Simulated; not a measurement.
# SnGeO2: properties of a relaxed candidate, part 3 of 3

This session takes a relaxed cell of SnGeO2 and sets out to see whether it has a gap, which orbitals make up the states near it and how charge is shared, tighten the relaxation, test it by its phonons and get the carriers' masses.

DFT PBE, scalar-relativistic, plane waves, PAW. Earlier steps stand in the parts before.

### 8 Zone-centre modes

The input, input.yaml:

```yaml
crystal:
  lattice:
    - [3.7480268497, 0.0, 0.0]
    - [0.0, 3.7480268497, 0.0]
    - [0.0, 0.0, 4.815843944]
  atoms:
    - { symbol: Sn, position: [0.5, 0.5, 0.2401181166] }
    - { symbol: Ge, position: [0.0, 0.0, 0.7831695149] }
    - { symbol: O, position: [0.0, 0.5, 0.9883561842] }
    - { symbol: O, position: [0.5, 0.0, 0.9883561842] }
basis:
  ecutwfc: 420
kpoints:
  mp_grid: { grid: [8, 8, 6] }
hamiltonian:
  xc: pbe
scf:
  occupations: { method: fixed }
output:
  eigenvalues: true
phonons:
  method: dfpt
  dielectric: true
  rigid_motions: translations
  eigenvectors: true
```

Run with:

```console
$ dft run input.yaml --threads 1 --pin off --max-ram 2560MiB --backend cpu --events-out ev --progress --plain --runs-dir out
```

What it wrote:

```text
Warning: RAYON_NUM_THREADS=1 ignored (pool sized by the plan → 1); use --threads N
Engine: dft, x86_64-unknown-linux-gnu
Pseudopotentials: kind: paw
Pseudopotential: Sn, paw, valence charge 14, recommended cutoff 420 eV (normal), Sn.paw
Pseudopotential: Ge, paw, valence charge 14, recommended cutoff 420 eV (normal), Ge.paw
Pseudopotential: O, paw, valence charge 6, recommended cutoff 420 eV (normal), O.paw
Functional definition: PBE
  parameter kappa = 0.804
  parameter beta = 0.06672455060314922
  exchange = pbe_x(kappa = kappa, mu = beta*pi^2/3)
  correlation = pbe_c(beta = beta)
Crystal: 4 atoms, lattice volume = 67.652 Å³
Basis set: ecut = 420 eV, 1297 PW (Γ), exchange–correlation on 54×54×72 points (8 copies of the dense FFT grid, shifted against one another)
Bands: 24, of which v1, the nominal top of the filled ones, is band 20 counted from 1 (19 counted from 0)
Symmetry: 8 space group operations
k-points: 196 of 384 (irreducible under 1 space group operation, time reversal used)
Non-local potential: Sn, projectors of the file, l = 0: 2, l = 1: 2, l = 2: 2, l = 3: 2
Non-local potential: Ge, projectors of the file, l = 0: 2, l = 1: 2, l = 2: 3, l = 3: 1
Non-local potential: O, projectors of the file, l = 0: 2, l = 1: 2, l = 2: 1
PAW form: soft (Blöchl's): semilocal exchange-correlation on the pseudo side does not see the compensation charge
PAW one-centre angular grid: Sn, 590 points (default); XC on 64 Gauss nodes
PAW one-centre angular grid: Ge, 590 points (default); XC on 64 Gauss nodes
PAW one-centre angular grid: O, 110 points (default); XC on 64 Gauss nodes
Initial density: superposition of atomic densities (neutral atoms: chi_scale 0, normalization atom), corrected by the library's trained network
Initial wavefunctions: pseudopotential atomic-orbital guess
Functional: x = pbe(κ = 0.804, μ = 0.2195149727645171), c = pbe(β = 0.06672455060314922)
SCF iter   1: F=—  HF=-11453.695448 eV  |F-HF|=—  |Δ(HF+E_count)|=         —  Δρ=2.19e-3  dr2=2.22e-3  ethr=1.77e-3  ⟨swp⟩=5.0  Hψ=18222  notcnv=0  defer=378
preconditioner: auto → Resta (q_TF=auto, 2.500 Å⁻¹)  ε∞=3.3  [insulator: Δε(μ)=1.000 eV  Ē_g=18.974 eV  n_scr=18 (ndim 8)  ℏωp=28.6 eV  f_vac=0.029  ε∞_Penn≈3.3]
SCF iter   2: F=—  HF=-11453.694612 eV  |F-HF|=—  |Δ(HF+E_count)|=   8.37e-4  Δρ=1.26e-3  dr2=8.71e-4  ethr=5.55e-6  ⟨swp⟩=2.0  Hψ=10586  notcnv=0  defer=390
SCF iter   3: F=—  HF=-11453.694790 eV  |F-HF|=—  |Δ(HF+E_count)|=   1.78e-4  Δρ=6.29e-4  dr2=2.12e-4  ethr=2.18e-6  ⟨swp⟩=2.0  Hψ=9018  notcnv=0  defer=390
SCF iter   4: F=—  HF=-11453.694840 eV  |F-HF|=—  |Δ(HF+E_count)|=   5.09e-5  Δρ=1.86e-4  dr2=1.26e-5  ethr=5.31e-7  ⟨swp⟩=2.0  Hψ=6666  notcnv=0  defer=390
SCF iter   5: F=—  HF=-11453.694832 eV  |F-HF|=—  |Δ(HF+E_count)|=   8.92e-6  Δρ=9.19e-5  dr2=5.21e-6  ethr=3.15e-8  ⟨swp⟩=2.0  Hψ=8621  notcnv=0
SCF iter   6: F=—  HF=-11453.694832 eV  |F-HF|=—  |Δ(HF+E_count)|=   6.56e-7  Δρ=2.05e-5  dr2=2.28e-7  ethr=1.30e-8  ⟨swp⟩=2.0  Hψ=7641  notcnv=0
SCF iter   7: F=—  HF=-11453.694832 eV  |F-HF|=—  |Δ(HF+E_count)|=   1.80e-7  Δρ=7.68e-6  dr2=3.67e-8  ethr=5.69e-10  ⟨swp⟩=2.0  Hψ=8621  notcnv=0
SCF iter   8: F=—  HF=-11453.694832 eV  |F-HF|=—  |Δ(HF+E_count)|=   1.96e-8  Δρ=2.10e-6  dr2=2.47e-9  ethr=9.17e-11  ⟨swp⟩=2.0  Hψ=8621  notcnv=0
SCF iter   9: F=-11453.694832 eV  HF=-11453.694832 eV  |F-HF|=8.55e-11  |Δ(HF+E_count)|=   2.59e-9  Δρ=3.80e-7  dr2=9.08e-11  ethr=1.00e-12  ⟨swp⟩=6.6  Hψ=30385  notcnv=0
SCF 1 converged in 9 iterations: F = -11453.694832 eV  dr2 = 9.08e-11
DFPT response loops at Γ: preconditioner auto → Resta (q_TF=auto, 2.500 Å⁻¹)  ε∞=7.7 (no band partly filled); β = 1.00, the filter's whole step (`scf.mixing.beta` (0.50) is not read by the response loops at its default; to damp them type it under 1.00, their step now; it binds the ground state too); Broyden in place of MSR1
```

Run time: 2.1 min. Hardware: 1 thread of Intel Xeon 6975P-C (Granite Rapids), shared host.

It was stopped at the time limit.

### 9 Seeking the band edges over the whole zone

The input, input.yaml:

```yaml
crystal:
  lattice:
    - [3.7482966541, 0.0, 0.0]
    - [0.0, 3.7482966541, 0.0]
    - [0.0, 0.0, 4.8073268034]
  atoms:
    - { symbol: Sn, position: [0.5, 0.5, 0.240536392] }
    - { symbol: Ge, position: [0.0, 0.0, 0.7829188276] }
    - { symbol: O, position: [0.0, 0.5, 0.9882723902] }
    - { symbol: O, position: [0.5, 0.0, 0.9882723902] }
basis:
  ecutwfc: 420
kpoints:
  mp_grid: { grid: [8, 8, 6] }
  band_path: { path: [VBM, CBM], npoints: 2 }
hamiltonian:
  xc: pbe
scf:
  occupations: { method: gaussian, width: 0.02 }
output:
  forces: false
  stress: false
  eigenvalues: true
checkpoint:
  read: start.run
  write: ck
  compress: false
  write_wavefunctions: false
  write_every: 100000
```

Run with:

```console
$ dft run input.yaml --threads 1 --pin off --max-ram 2560MiB --backend cpu --events-out ev --progress --plain --runs-dir out
```

What it wrote, shortened:

```text
Warning: checkpoint.read: basis.xc_grid differs: saved 2, current 1 (points along each axis for each point of the dense box; where the key is left out runs that use forces, runs that use the stress, dielectric runs by a finite field, finite-displacement phonons, runs of [...]
Warning: RAYON_NUM_THREADS=1 ignored (pool sized by the plan → 1); use --threads N
[...]
[... 3 set-up lines as earlier in the session ...]
[...]
NSCF: frozen V_eff on 40 k-points
NSCF: frozen V_eff on 40 k-points
NSCF: frozen V_eff on 29 k-points
NSCF: frozen V_eff on 5 k-points
NSCF: frozen V_eff on 22 k-points
NSCF: frozen V_eff on 7 k-points
NSCF: frozen V_eff on 16 k-points
NSCF: frozen V_eff on 10 k-points
NSCF: frozen V_eff on 17 k-points
NSCF: frozen V_eff on 2 k-points
NSCF: frozen V_eff on 11 k-points
NSCF: frozen V_eff on 5 k-points
NSCF: frozen V_eff on 17 k-points
NSCF: frozen V_eff on 2 k-points
NSCF: frozen V_eff on 3 k-points
SCF converged after 2 iterations
Free energy (F): -11453.694830 eV
[...]
E sigma→0 (E₀):  -11453.694830 eV
Fermi energy:    8.748771 eV
[...]
--- Band table (eV; the first three rows and the last of 60) ---
[... band rows left out ...]
[...]
```

Run time: 10 s. Hardware: 1 thread of Intel Xeon 6975P-C (Granite Rapids), shared host; peak memory 0.45 GiB.

start.run is the saved state of the run that this one goes on from.

### 10 Levels beside the edges

input.yaml: that of step 9 with these lines changed.

```diff
@@ -14,3 +14,2 @@
   mp_grid: { grid: [8, 8, 6] }
-  band_path: { path: [VBM, CBM], npoints: 2 }
 hamiltonian:
@@ -23,2 +22,35 @@
   eigenvalues: true
+  eigenstates:
+    kpoints:
+      - [-0.138021, 0.138021, 0.0]
+      - [-0.126089801, 0.138021, 0.0]
+      - [-0.149952199, 0.138021, 0.0]
+      - [-0.138021, 0.149952199, 0.0]
+      - [-0.138021, 0.126089801, 0.0]
+      - [-0.138021, 0.138021, 0.015302196]
+      - [-0.138021, 0.138021, -0.015302196]
+      - [-0.129584368, 0.146457632, 0.0]
+      - [-0.146457632, 0.129584368, 0.0]
+      - [-0.129584368, 0.138021, 0.010820287]
+      - [-0.146457632, 0.138021, -0.010820287]
+      - [-0.138021, 0.146457632, 0.010820287]
+      - [-0.138021, 0.129584368, -0.010820287]
+      - [-0.131132519, 0.144909481, 0.008834727]
+      - [-0.144909481, 0.131132519, -0.008834727]
+      - [0.5, 0.5, 0.0]
+      - [0.511931199, 0.5, 0.0]
+      - [0.488068801, 0.5, 0.0]
+      - [0.5, 0.511931199, 0.0]
+      - [0.5, 0.488068801, 0.0]
+      - [0.5, 0.5, 0.015302196]
+      - [0.5, 0.5, -0.015302196]
+      - [0.508436632, 0.508436632, 0.0]
+      - [0.491563368, 0.491563368, 0.0]
+      - [0.508436632, 0.5, 0.010820287]
+      - [0.491563368, 0.5, -0.010820287]
+      - [0.5, 0.508436632, 0.010820287]
+      - [0.5, 0.491563368, -0.010820287]
+      - [0.506888481, 0.506888481, 0.008834727]
+      - [0.493111519, 0.493111519, -0.008834727]
+    e_range: [-2.493283, 2.493283]
 checkpoint:
```

Run with:

```console
$ dft run input.yaml --threads 1 --pin off --max-ram 2560MiB --backend cpu --events-out ev --progress --plain --runs-dir out
```

What it wrote, shortened:

```text
[...]
NSCF: frozen V_eff on 30 k-points
SCF converged after 2 iterations
Free energy (F): -11453.694830 eV
[...]
E sigma→0 (E₀):  -11453.694830 eV
Fermi energy:    8.748771 eV
[...]
--- Band table (eV; the first three rows and the last of 60) ---
  k-point 0: bands = ["-16.2707", "-16.2010", "-16.1869", "-16.1869", "-16.1718", "-13.0011", "-12.7229", "-12.7030", "-12.7030", "-12.6783", "-11.5488", "-8.9173", "0.7007", "2.2012", "2.2897", "2.2897", "5.3432", "5.6756", "5.6756", "8.0466", "10.7291", "12.8302", "13.7461", "13.7461"]
[...]
```

Wall time 4.7 s (1 thread of Intel Xeon 6975P-C (Granite Rapids), shared host); peak memory 0.44 GiB.

The search puts the valence top at k = (-0.138, 0.138, 0.000) and the conduction bottom at (0.500, 0.500, 0.000), 0.99 eV apart.

Effective masses from the curvature, by central differences over 0.02 1/Å, in electron masses along Cartesian directions (n/a: flat, of the wrong sign, or not an extremum):

| carrier | band | x | y | z | [110] | [101] | [011] | [111] |
| --- | --- | --- | --- | --- | --- | --- | --- | --- |
| hole | 20 | 1.10 | 1.10 | 1.15 | 2.52 | 1.12 | 1.12 | 1.87 |
| electron | 21 | 0.40 | 0.40 | 0.45 | 0.44 | 0.42 | 0.42 | 0.44 |
| electron | 22 | 0.23 | 0.23 | 0.45 | 0.22 | 0.30 | 0.30 | 0.26 |

Spin-orbit coupling is left out. 

### 11 Summary of results

The summary covers parts 1 to 3.

| quantity | value |
| --- | --- |
| gap | 0.99 eV, indirect on the path |
| Bader charges | Sn +1.29, Ge +1.20, O -1.24 e |
| gap over the zone | 0.99 eV, indirect |
| valence top, conduction bottom (fractional k) | (-0.138, 0.138, 0.000), (0.500, 0.500, 0.000) |
| hole masses | 1.10 to 2.52 m0 along the directions sampled |
| electron masses | 0.22 to 0.45 m0 along the directions sampled |

It has a gap of 0.99 eV, with the valence top between M and Γ and the conduction bottom at M on the path. Of the projected weight, the top eV of the valence band is O 2p (44 %) and Ge 4s (19 %), and the lowest eV of the conduction band Sn 5p (39 %) and Ge 4p (33 %). Bader charges of up to 1.3 e point to polar bonding. The curvatures give 0.22 to 0.45 m0 for electrons and 1.10 to 2.52 m0 for holes. These cover the sampled directions only.
